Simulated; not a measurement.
# 10 OCS in a periodic box: molecular dynamics, part 2 of 2

Purpose: to see how the packed molecules move, order and perhaps react. The start is relaxed first. Runs: 140 steps of 1 fs under a Langevin thermostat at 1500 K; 230 steps of 1 fs under a Nosé-Hoover thermostat at 1500 K. The molecules were packed at random to 1.335 g/cm³.

DFT PBE+D3(BJ), plane waves, PAW, scalar-relativistic, no spin polarisation.

## Step 7: Frames from the trajectory

Extended XYZ, with forces in eV/Å:

```xyz
30
Lattice="9.073 0.000 0.000 0.000 9.073 0.000 0.000 0.000 9.073" Properties=species:S:1:pos:R:3:forces:R:3 pbc="T T T" time_fs=47.0 T=1072 dE=3.9799
O     7.471    6.758    0.977   -0.542   -0.819    2.917
C     7.159    6.344    2.060   -1.000   -0.495    0.202
S     6.574    5.711    3.483    1.412    1.440   -3.108
O     1.361    5.595    9.412   -0.573   -0.260    3.723
C     1.520    5.708    8.304    0.209    0.861   -8.251
S     1.587    5.887    6.608    0.178   -0.548    4.378
O    -0.188    3.781    5.058    1.574    0.439   -4.263
C     0.193    3.698    3.891   -1.837   -1.312    4.017
S     0.506    3.156    2.449    0.069    0.797    0.349
O     9.307    9.734    9.785   -0.232   -1.993   -0.785
C     9.105    9.123    8.788   -0.259    2.353   -3.739
S     8.856    8.973    7.091    0.528   -0.350    4.468
O     6.523    1.738    0.902    0.159    0.297   -3.819
C     6.525    1.268    1.931   -0.720    0.582    6.576
S     6.381    1.248    3.590    0.585   -0.909   -2.649
O     5.401   -0.354    7.441   -2.056   -1.474    1.760
C     4.570   -0.748    8.222    3.097    2.242   -2.833
S     3.515   -0.978    9.315   -0.875   -0.521    0.805
O     3.186    1.249    2.917    0.679   -0.470   -4.380
C     3.204    1.311    4.042   -1.949    0.901    6.172
S     2.776    1.516    5.603    1.163   -0.405   -1.895
O     7.607    4.187    8.534   -2.717    3.115   -1.207
C     6.799    4.893    7.952    1.517   -3.240   -1.062
S     5.790    5.353    6.761    1.166   -0.036    2.212
O     0.334    7.570    3.725   -1.022    0.569    0.075
C     1.440    7.394    3.434    0.738   -0.654    0.160
S     2.920    7.000    3.133    0.246    0.105    0.157
O     3.050    2.515    8.593   -0.121   -0.465    0.467
C     3.374    3.176    9.500    0.500    1.376   -0.197
S     3.829    4.307   10.517    0.083   -1.127   -0.249
30
Lattice="9.073 0.000 0.000 0.000 9.073 0.000 0.000 0.000 9.073" Properties=species:S:1:pos:R:3:forces:R:3 pbc="T T T" time_fs=93.0 T=1491 dE=4.1916
O     7.785    6.097    0.718   -1.001    1.580    2.866
C     7.373    5.984    1.832    1.185   -0.267   -4.381
S     6.738    5.468    3.116   -0.946   -0.163    2.393
O     1.003    5.741    9.252    1.657    1.637   -4.308
C     1.260    6.053    8.095   -0.608   -2.356    1.895
S     1.533    6.070    6.505    0.050    0.177    2.110
O    -0.017    3.952    5.252   -0.756   -0.239   -1.532
C     0.119    3.718    4.095    0.993   -0.009    2.170
S     0.690    3.329    2.702   -0.348   -0.028   -0.679
O     9.694    9.510    9.832   -1.772   -0.170   -1.761
C     9.179    9.229    8.790    1.292   -0.930   -1.034
S     8.886    8.615    7.288   -0.144    1.709    2.949
O     6.596    1.809    0.959   -0.293    0.883    0.399
C     6.530    1.810    2.128    0.477   -2.410    1.917
S     6.568    1.302    3.689   -0.132    1.429   -2.235
O     5.130   -0.597    7.326   -1.643    1.127    2.030
C     4.277   -0.525    8.176    2.067   -1.653   -2.760
S     3.128   -0.896    9.158    0.143    0.767    0.254
O     3.340    0.911    3.049   -0.558    1.745    4.488
C     3.195    1.290    4.212    0.512   -1.210   -4.486
S     3.006    1.804    5.670   -0.002   -0.065   -0.013
O     7.603    4.229    8.531   -1.990   -1.557   -1.750
C     6.738    4.430    7.750    0.107    3.961   -1.766
S     5.871    5.486    6.641    1.721   -3.399    2.821
O     0.283    7.569    3.408   -0.678    0.356    0.284
C     1.423    7.435    3.221    0.687   -0.496   -0.312
S     2.927    7.166    2.887   -0.172   -0.205    0.653
O     3.308    2.601    8.703    0.134    2.162    1.581
C     3.489    3.427    9.553    0.412   -1.574   -0.192
S     3.847    4.329   10.824   -0.396   -0.800   -1.602
30
Lattice="9.073 0.000 0.000 0.000 9.073 0.000 0.000 0.000 9.073" Properties=species:S:1:pos:R:3:forces:R:3 pbc="T T T" time_fs=140.0 T=1646 dE=5.0707
O     7.695    5.995    0.585   -0.600   -0.441   -1.190
C     7.377    5.573    1.629    1.388    2.391   -6.407
S     7.281    5.381    3.059   -2.011   -1.611    7.616
O     1.281    5.999    8.940   -0.314   -0.695   -0.364
C     1.537    5.979    7.790   -2.075   -0.395    8.267
S     2.074    6.107    6.459    2.762    0.313   -7.964
O    -0.310    3.590    5.521    0.886   -0.634   -0.153
C     0.211    3.435    4.478   -1.268    0.892    1.004
S     0.548    3.549    2.977    1.550   -0.680   -1.050
O    10.095    9.600    9.692   -2.101    0.166   -1.578
C     9.452    9.175    8.780   -0.268   -1.941   -0.328
S     8.721    8.226    7.645    0.956    2.840    1.973
O     6.703    2.102    1.111    0.011    1.147   -4.727
C     6.849    1.944    2.216   -0.338   -1.054    2.038
S     6.810    1.487    3.667    0.160   -0.567    2.828
O     5.217   -0.814    7.407    2.629    0.027   -1.915
C     4.390   -0.741    8.193   -0.535   -0.183    0.011
S     3.165   -0.703    9.092   -0.776    0.143    1.278
O     3.192    0.784    3.037    0.406    2.483    2.087
C     3.239    1.375    4.079   -0.223   -1.475   -1.436
S     3.246    1.963    5.540    0.076    0.006   -0.553
O     7.544    3.571    7.987   -5.039    5.313   -4.208
C     6.778    4.387    7.314    5.029   -5.463    4.223
S     5.893    5.327    6.456   -0.125    0.046    0.046
O     0.050    7.484    3.132    0.577   -0.494    0.814
C     1.207    7.249    3.147    0.090    1.414   -1.379
S     2.735    7.375    2.761   -0.645   -1.708    1.072
O     3.357    2.540    8.575    0.598    1.186    1.416
C     3.745    3.239    9.451    0.448    0.735    0.879
S     4.301    4.207   10.661   -1.249   -1.762   -2.300
```

On run 1: Against a set 1500 K the second half averages 1535 K with a spread of 117 K (in equilibrium 30 atoms would scatter by about 224 K, over a far longer run). Over the second half S atoms stand 0.7 Å (root mean square) from where they began, and the farthest move is 1.4 Å.

## Step 8: Run 2

230 steps of 1 fs under a Nosé-Hoover thermostat at 1500 K, starting from the last frame of an earlier run, with new velocities.

The input, input.yaml:

```yaml
accuracy: low
crystal:
  lattice:
    - [9.073473, 0.0, 0.0]
    - [0.0, 9.073473, 0.0]
    - [0.0, 0.0, 9.073473]
  atoms:
    - { symbol: O, position: [0.84807598, 0.66070053, 0.0645109] }
    - { symbol: C, position: [0.81302793, 0.61423858, 0.17951629] }
    - { symbol: S, position: [0.80246239, 0.59306797, 0.33710605] }
    - { symbol: O, position: [0.14118847, 0.66111625, 0.9852952] }
    - { symbol: C, position: [0.16937373, 0.65897698, 0.85852012] }
    - { symbol: S, position: [0.22855954, 0.67310752, 0.71181231] }
    - { symbol: O, position: [-0.03416008, 0.39570173, 0.60847082] }
    - { symbol: C, position: [0.02319947, 0.37860242, 0.49346785] }
    - { symbol: S, position: [0.06045335, 0.39117599, 0.32814774] }
    - { symbol: O, position: [1.11256371, 1.05803594, 1.06815801] }
    - { symbol: C, position: [1.04174652, 1.01118702, 0.96770593] }
    - { symbol: S, position: [0.96116389, 0.90661957, 0.8425283] }
    - { symbol: O, position: [0.73878529, 0.23166296, 0.12246024] }
    - { symbol: C, position: [0.75485337, 0.21425308, 0.24427253] }
    - { symbol: S, position: [0.75052341, 0.16392473, 0.40415917] }
    - { symbol: O, position: [0.57497445, -0.08973134, 0.81636431] }
    - { symbol: C, position: [0.48378688, -0.08168126, 0.90292942] }
    - { symbol: S, position: [0.34880004, -0.0775224, 1.0020567] }
    - { symbol: O, position: [0.35181548, 0.08637491, 0.33471766] }
    - { symbol: C, position: [0.35694602, 0.15159505, 0.44960151] }
    - { symbol: S, position: [0.35769944, 0.21629288, 0.61062753] }
    - { symbol: O, position: [0.83148317, 0.39356244, 0.88025927] }
    - { symbol: C, position: [0.74700336, 0.48354163, 0.80609273] }
    - { symbol: S, position: [0.64944155, 0.58714201, 0.71148745] }
    - { symbol: O, position: [0.00550353, 0.82479892, 0.34518887] }
    - { symbol: C, position: [0.13300694, 0.79892729, 0.34687188] }
    - { symbol: S, position: [0.30145167, 0.81281874, 0.3043099] }
    - { symbol: O, position: [0.3700231, 0.27997814, 0.94505689] }
    - { symbol: C, position: [0.41272062, 0.35694079, 1.04160271] }
    - { symbol: S, position: [0.47402602, 0.4636574, 1.17490668] }
basis:
  ecutwfc: 420.0
kpoints:
  mp_grid: { grid: [1, 1, 1] }
hamiltonian:
  xc: pbe
  dispersion: d3bj
scf:
  occupations: { method: fermi_dirac, width: 0.05 }
  lower_state_search: "off"
md:
  timestep: 1
  n_steps: 230
  ensemble: nvt_nose_hoover
  temperature: 1500.0
  initial_velocities: maxwell_boltzmann
  seed: 628979
  nose_hoover: { tau: 50.0, chain_length: 3 }
```

Started as:

```
$ dft run input.yaml --threads 1 --pin off --max-ram 3072MiB --backend cpu --events-out ev --progress --plain --runs-dir out
```

The log of the run, shortened:

```text
Warning: md: disabling space-group detection — thermal motion breaks the input geometry's symmetry, so no spatial operation reduces the k-mesh or symmetrises the density; time reversal is kept, so that k and −k are solved as one point where they differ and the mesh holds both, and exact [...]
Warning: RAYON_NUM_THREADS=1 ignored (pool sized by the plan → 1); use --threads N
[...]
Pseudopotentials: kind: paw
Pseudopotential: O, paw, valence charge 6, recommended cutoff 420 eV (normal), O.paw
Pseudopotential: C, paw, valence charge 4, recommended cutoff 420 eV (normal), C.paw
[...]
md step     6: t =     6.00 fs  T =  1745.9 K  F+E_penalty+E_count = -17193.74602655 eV  E_kin = 6.544661 eV  conserved = -17187.20075138 eV  (6 SCF iters)
[...]
md step     8: t =     8.00 fs  T =  1741.0 K  F+E_penalty+E_count = -17193.73560388 eV  E_kin = 6.526233 eV  conserved = -17187.20462664 eV  (6 SCF iters)
md step     9: t =     9.00 fs  T =  1643.6 K  F+E_penalty+E_count = -17193.35795838 eV  E_kin = 6.161170 eV  conserved = -17187.18880222 eV  (6 SCF iters)
md step    10: t =    10.00 fs  T =  1547.8 K  F+E_penalty+E_count = -17192.99130583 eV  E_kin = 5.801912 eV  conserved = -17187.17787779 eV  (10 SCF iters)
```

## Step 9: The log goes on: dynamics from the last frame of the run before

Output, continued, shortened:

```text
md step    11: t =    11.00 fs  T =  1493.8 K  F+E_penalty+E_count = -17192.79637718 eV  E_kin = 5.599581 eV  conserved = -17187.18173840 eV  (7 SCF iters)
[...]
md step    24: t =    24.00 fs  T =  1626.5 K  F+E_penalty+E_count = -17193.32412589 eV  E_kin = 6.096871 eV  conserved = -17187.19865047 eV  (6 SCF iters)
[...]
  atom   5  C      1.25361641    -2.03897682    -0.50274982
  atom   6  S     -0.27638565    -3.27312777    -1.71228983
  atom   7  O     -0.59479815     3.39613965    -4.24209892
  atom   8  C      1.01618738    -4.57002456     5.44777197
[...]
--- Band table (eV) ---
[...]
--- MD trajectory: 230 steps, t = 0.0 → 230.0 fs ---
  final state: T = 1547.3 K   F+E_penalty+E_count = -17194.11129865 eV   E_kin = 5.799995 eV
  conserved energy: peak-to-peak 3.994e-2 eV (1.331e-3 eV/atom) over 230.0 fs
```

Wall time 17 min (1 thread of Arm Neoverse V2, shared host); peak memory 0.66 GiB.

## Step 10: What the atoms did

The trajectory, every 17 steps (energies from step 0); msd is the mean square displacement from the start, the centre of mass held:

```csv
time (fs),T (K),potential energy change (meV/atom),conserved energy change (meV/atom),msd O (Å²),msd S (Å²),msd C (Å²)
0.0,1500,0.0,0.00,0.000,0.000,0.000
17.0,1271,27.6,0.03,0.070,0.027,0.043
34.0,1766,-35.4,-0.08,0.181,0.086,0.092
51.0,1577,-20.3,-0.11,0.372,0.203,0.189
68.0,1746,-58.4,-0.10,0.637,0.364,0.258
85.0,1179,-13.4,0.00,0.917,0.567,0.378
102.0,1237,-42.4,-0.20,1.250,0.785,0.501
119.0,865,-7.5,0.02,1.491,0.960,0.666
136.0,1227,-52.9,-0.31,1.694,1.156,0.729
153.0,1069,-26.9,-0.15,1.940,1.362,0.781
170.0,1373,-52.7,-0.29,1.967,1.553,0.817
187.0,1360,-38.1,-0.36,2.177,1.761,0.925
204.0,1573,-54.2,-0.33,2.195,1.950,0.938
221.0,1437,-32.2,-0.35,2.436,2.246,1.040
230.0,1547,-43.4,0.13,2.576,2.384,1.112
```

time (fs), T (K) and a bar:
```
      0.0       1500 ##################
     10.0       1548 ####################
     20.0       1229 ##########
     30.0       1900 ##############################
     40.0       1675 #######################
     50.0       1617 ######################
     60.0       1559 ####################
     70.0       1702 ########################
     80.0       1248 ###########
     90.0       1374 ##############
    100.0       1231 ##########
    110.0       1211 ##########
    120.0        881 
    130.0       1262 ###########
    140.0       1196 #########
    150.0       1075 ######
    160.0       1107 #######
    170.0       1373 ##############
    180.0       1245 ###########
    190.0       1366 ##############
    200.0       1482 ##################
    210.0       1628 ######################
    220.0       1456 #################
    230.0       1547 ####################
```

Pair distribution over the second half of the run:

```csv
r (Å),g O–O,g O–C,g O–S
0.68,0.00,0.00,0.00
0.84,0.00,0.00,0.00
1.00,0.00,1.39,0.00
1.16,0.00,22.37,0.00
1.32,0.00,3.28,0.00
1.48,0.00,0.00,0.00
1.64,0.00,0.00,0.00
1.80,0.00,0.00,0.00
1.96,0.00,0.00,0.00
2.12,0.00,0.00,0.00
2.28,0.43,0.03,0.00
2.44,0.59,0.17,0.00
2.60,0.95,0.27,1.47
2.76,1.65,0.48,3.38
2.92,1.93,0.61,0.89
3.08,1.69,0.74,0.74
3.24,0.71,1.08,1.36
3.40,0.39,1.70,1.31
3.56,0.74,1.35,1.39
3.72,2.19,1.30,1.14
3.88,1.91,1.50,1.16
4.04,1.45,1.14,0.93
4.20,1.26,1.09,0.77
4.36,0.94,0.93,0.92
```

First peaks of g(r) (not always the tallest), and, where a minimum follows, the mean number of second-named atoms round a first-named one up to the next minimum:

```csv
pair,peak (Å),height,minimum (Å),neighbours
O–O,3.00,1.9,3.48,1.7
O–C,1.16,22.4,1.48,1.0
O–S,2.76,3.4,3.00,1.2
```

## Step 11: Snapshots as a file

Positions (Å) and forces (eV/Å):

```xyz
30
Lattice="9.073 0.000 0.000 0.000 9.073 0.000 0.000 0.000 9.073" Properties=species:S:1:pos:R:3:forces:R:3 pbc="T T T" time_fs=77.0 T=1316 dE=-0.5756
O     7.239    6.222    0.657    4.002    3.462   -8.978
C     6.686    5.911    1.544   -2.402   -2.549    6.447
S     6.399    5.315    2.920   -1.519   -0.881    2.537
O     1.150    4.348    8.578   -3.641   -5.625    3.595
C     1.495    5.190    7.949    4.614    5.569   -3.161
S     2.528    6.308    7.464   -1.231   -0.288   -0.777
O     0.185    3.196    5.268    0.335    0.526    0.599
C     0.553    3.333    4.168   -1.130   -0.737   -0.422
S     0.764    3.244    2.624   -0.042    0.798    0.104
O     9.430    9.937   10.227   -0.330    0.163   -0.956
C     9.137    9.606    9.137    0.033   -1.708   -1.232
S     8.832    8.872    7.725    0.463    1.412    1.878
O     6.135    1.258    1.013    0.430    2.019    2.095
C     6.354    1.539    2.167   -0.726   -2.565   -4.359
S     6.678    1.275    3.632    0.431    0.629    2.428
O     5.819   -0.590    7.633   -0.362   -1.029    1.010
C     4.958   -0.758    8.423   -0.545    2.029   -1.259
S     3.601   -0.511    9.208    0.932   -0.515    0.232
O     3.052    1.227    3.107    0.591    2.402    2.807
C     3.178    1.929    4.089   -0.137   -2.396   -0.182
S     3.350    2.521    5.597   -0.130   -0.541   -2.823
O     7.781    3.741    7.631    2.930   -3.595    2.690
C     7.082    4.452    7.136   -5.221    6.075   -4.835
S     6.151    5.569    6.252    2.038   -2.646    2.187
O     0.203    7.668    2.908    2.579   -0.523    0.560
C     1.364    7.353    2.990   -5.876    1.343   -0.576
S     2.778    6.854    2.929    3.209   -0.959    0.318
O     4.261    2.886    8.043    0.212   -0.239    0.431
C     3.970    3.233    9.117   -0.980    1.836    2.885
S     3.479    3.887   10.562    1.474   -1.466   -3.239
30
Lattice="9.073 0.000 0.000 0.000 9.073 0.000 0.000 0.000 9.073" Properties=species:S:1:pos:R:3:forces:R:3 pbc="T T T" time_fs=153.0 T=1069 dE=-0.8058
O     6.816    6.549    0.726   -2.270    0.058    2.405
C     6.148    6.178    1.676    3.868    0.831   -4.560
S     5.630    5.274    2.776   -1.021   -0.835    2.209
O     1.327    3.282    7.816    0.784    5.986   -0.349
C     1.614    4.494    7.789    0.957   -3.588    0.947
S     2.403    5.914    7.996   -1.919   -1.967   -0.785
O     0.265    3.044    5.145    0.165    0.692    0.364
C     0.433    3.414    4.053   -0.584   -1.170   -1.693
S     0.485    3.501    2.457   -0.004    0.626    1.307
O     8.775    9.974   10.331    0.958   -0.652   -1.860
C     8.904    9.740    9.173    0.166    0.246    0.585
S     9.093    9.487    7.626   -0.074   -0.064    0.979
O     6.412    1.248    1.210   -0.812    0.849   -4.107
C     6.361    1.261    2.336    0.485   -0.928    4.193
S     6.490    1.012    3.880   -0.095    0.352    0.282
O     6.009   -0.323    7.437   -0.034   -0.877    0.116
C     5.176   -0.458    8.241   -1.851    2.034    1.094
S     3.961   -0.124    9.286    1.425   -1.316   -1.439
O     3.303    1.237    3.261   -0.377   -0.928   -1.359
C     3.426    2.002    4.106    0.601    2.588    4.574
S     3.627    2.941    5.481   -0.319   -1.805   -3.241
O     7.471    3.584    7.572   -1.744    3.502   -2.149
C     6.890    4.487    6.994    2.805   -1.558    0.537
S     6.417    5.732    6.086    0.199   -1.488    1.231
O     0.458    7.706    2.901   -4.397    3.065   -1.079
C     1.471    7.266    3.083    4.582   -4.441    1.491
S     2.626    6.199    3.428   -0.362    1.542   -0.218
O     5.235    3.223    8.140   -3.641   -0.670    3.986
C     4.488    3.270    9.110    0.697    1.009   -2.240
S     3.373    3.631   10.219    1.813   -1.094   -1.222
30
Lattice="9.073 0.000 0.000 0.000 9.073 0.000 0.000 0.000 9.073" Properties=species:S:1:pos:R:3:forces:R:3 pbc="T T T" time_fs=230.0 T=1547 dE=-1.3006
O     6.473    6.996    0.802    0.697    1.464   -1.058
C     6.050    6.440    1.714   -1.341   -3.465    2.274
S     5.489    5.313    2.762    0.777    2.285   -1.350
O     1.869    3.032    6.993   -0.581    5.775    2.363
C     1.747    4.165    7.487    1.254   -2.039   -0.503
S     1.813    5.666    8.212   -0.276   -3.273   -1.712
O    -0.085    2.909    4.817   -0.595    3.396   -4.242
C    -0.216    3.601    3.786    1.016   -4.570    5.448
S    -0.331    4.151    2.373    0.113    1.248   -1.617
O     9.375    9.478   10.060    0.265   -0.524    0.007
C     9.452    9.438    8.898   -0.612    1.617   -2.854
S     9.422    9.764    7.284    0.003   -1.360    2.781
O     6.482    2.350    2.263   -0.674   -2.947    1.599
C     6.460    1.458    3.086    0.766    3.957   -2.931
S     6.653    0.583    4.320   -0.033   -1.581    1.060
O     5.615   -0.005    6.987   -1.302   -0.363    0.748
C     4.750   -0.134    7.785    1.452    0.290   -0.360
S     3.754   -0.207    8.991   -0.184   -0.264   -0.306
O     3.217    0.834    3.931    0.915    3.417    1.332
C     3.583    1.900    4.370    0.001   -1.265   -0.131
S     4.178    3.269    5.026   -0.926   -2.278   -1.134
O     8.271    3.998    7.188   -4.722    3.254   -1.477
C     7.426    4.791    6.726    4.925   -3.144    1.634
S     6.721    5.941    5.949   -0.601   -0.021    0.178
O     0.543    7.590    3.035    4.446   -1.916    1.310
C     1.523    6.966    3.464   -5.540    2.016   -1.273
S     2.363    5.879    4.181    1.006    0.022    0.142
O     5.221    2.922    8.197    0.375   -0.586   -0.140
C     4.515    2.795    9.112   -1.978    1.517    1.829
S     3.444    3.009   10.319    1.355   -0.661   -1.617
```

On run 2: Against a set 1500 K the second half averages 1295 K, going from 989 to 1547 K over that half. The conserved energy strays from its start by at most 0.81 meV/atom, 0.5 % of the mean kinetic energy, so a step of 1 fs is short enough over this time. Over the second half O atoms stand 1.4 Å (root mean square) from where they began, and the farthest move is 3.6 Å.

## Step 12: What came out

This closing draws on all 2 parts.

```
                                     quantity                                     value
                      relaxation of the start                  11 moves, 1.766 eV lower
                                run 1: length                         140 steps of 1 fs
      run 1: temperature, first and last step                           1450 and 1646 K
              run 1: temperature, second half          mean 1535 K, from 1250 to 1757 K
         run 1: potential energy, second half  +143 meV/atom from this run's first step
 run 1: mean square displacement, second half              S 0.452, O 0.429, C 0.303 Å²
                                run 2: length                         230 steps of 1 fs
      run 2: temperature, first and last step                           1500 and 1547 K
              run 2: temperature, second half           mean 1295 K, from 865 to 1637 K
         run 2: potential energy, second half   -40 meV/atom from this run's first step
run 2: largest change of the conserved energy                             0.81 meV/atom
 run 2: mean square displacement, second half                  O 2.0, S 1.6, C 0.862 Å²
```

Mean temperatures of the second halves: 1535 K, 1295 K. In the last run: over the second half O atoms stand 1.4 Å (root mean square) from where they began, and the farthest move is 3.6 Å. A run of 230 fs with 30 atoms shows the motion but fixes no equilibrium value. Accuracy level and mesh were kept low to afford the steps.
